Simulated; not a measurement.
# Ba3As2: the cost of one run

Computed with an electronic-structure code (DFT PBE, scalar-relativistic, plane waves, PAW, unless a step's input says otherwise).

3 further runs of the same task are left out: 2 that didn't finish, 1 set aside as unsound or not needed.

**1. The structure to begin with**

The structure is trigonal, space group P-3m1 (No. 164). Conventional cell: a = 4.594 Å, b = 4.594 Å, c = 7.274 Å, α = 90.00°, β = 90.00°, γ = 120.00°. Mg (site symmetry 3m) has 4 Sb at 2.85 to 2.96 Å and 3 Mg at 3.27 Å as nearest neighbours. Mg (site symmetry -3m) has 6 Sb at 3.12 Å as nearest neighbours. Around Sb (site symmetry 3m) lie 7 Mg at 2.85 to 3.12 Å.

Structure file:

```xyz
5
Lattice="4.5939 0.0000 0.0000 -2.2969 3.9784 0.0000 0.0000 0.0000 7.2743" Properties=species:S:1:pos:R:3 pbc="T T T"
Mg    0.0000    2.6523    4.5971
Mg    2.2969    1.3261    2.6772
Mg    0.0000    0.0000    0.0000
Sb    0.0000    2.6523    1.6413
Sb    2.2969    1.3261    5.6330
```

This cell was relaxed beforehand with the same method: volume 26.59 Å³/atom, gap on the mesh 0.11 eV.

**2. The substitution Mg → Ba, Sb → As**

The start of Ba3As2: fractional positions of relaxed Mg3Sb2, cell scaled by 1.173, a guess from tabulated radii.

**3. Probe: one point at the start (Ba3As2)**

input.yaml reads:

```yaml
crystal:
  lattice:
    - [5.3871964242, 0.0, 0.0]
    - [-2.6935982121, 4.6654489586, 0.0]
    - [0.0, 0.0, 8.5304929424]
  atoms:
    - { symbol: Ba, position: [0.3333333333, 0.6666666667, 0.6319625088] }
    - { symbol: Ba, position: [0.6666666667, 0.3333333333, 0.3680374912] }
    - { symbol: Ba, position: [0.0, 0.0, 0.0] }
    - { symbol: As, position: [0.3333333333, 0.6666666667, 0.2256274185] }
    - { symbol: As, position: [0.6666666667, 0.3333333333, 0.7743725815] }
basis:
  ecutwfc: 420
kpoints:
  mp_grid: { grid: [6, 6, 2] }
hamiltonian:
  xc: pbe
scf:
  occupations: { method: gaussian, width: 0.1 }
output:
  forces: true
  stress: true
  eigenvalues: true
```

Started as:

```console
dft run input.yaml --threads 1 --pin off --max-ram 2560MiB --backend cpu --events-out ev --progress --plain --runs-dir out
```

What time and memory should one allow on 1 thread of Intel Xeon 6975P-C (Granite Rapids), shared host?

About 3.8 s, with a peak of 0.52 GiB.
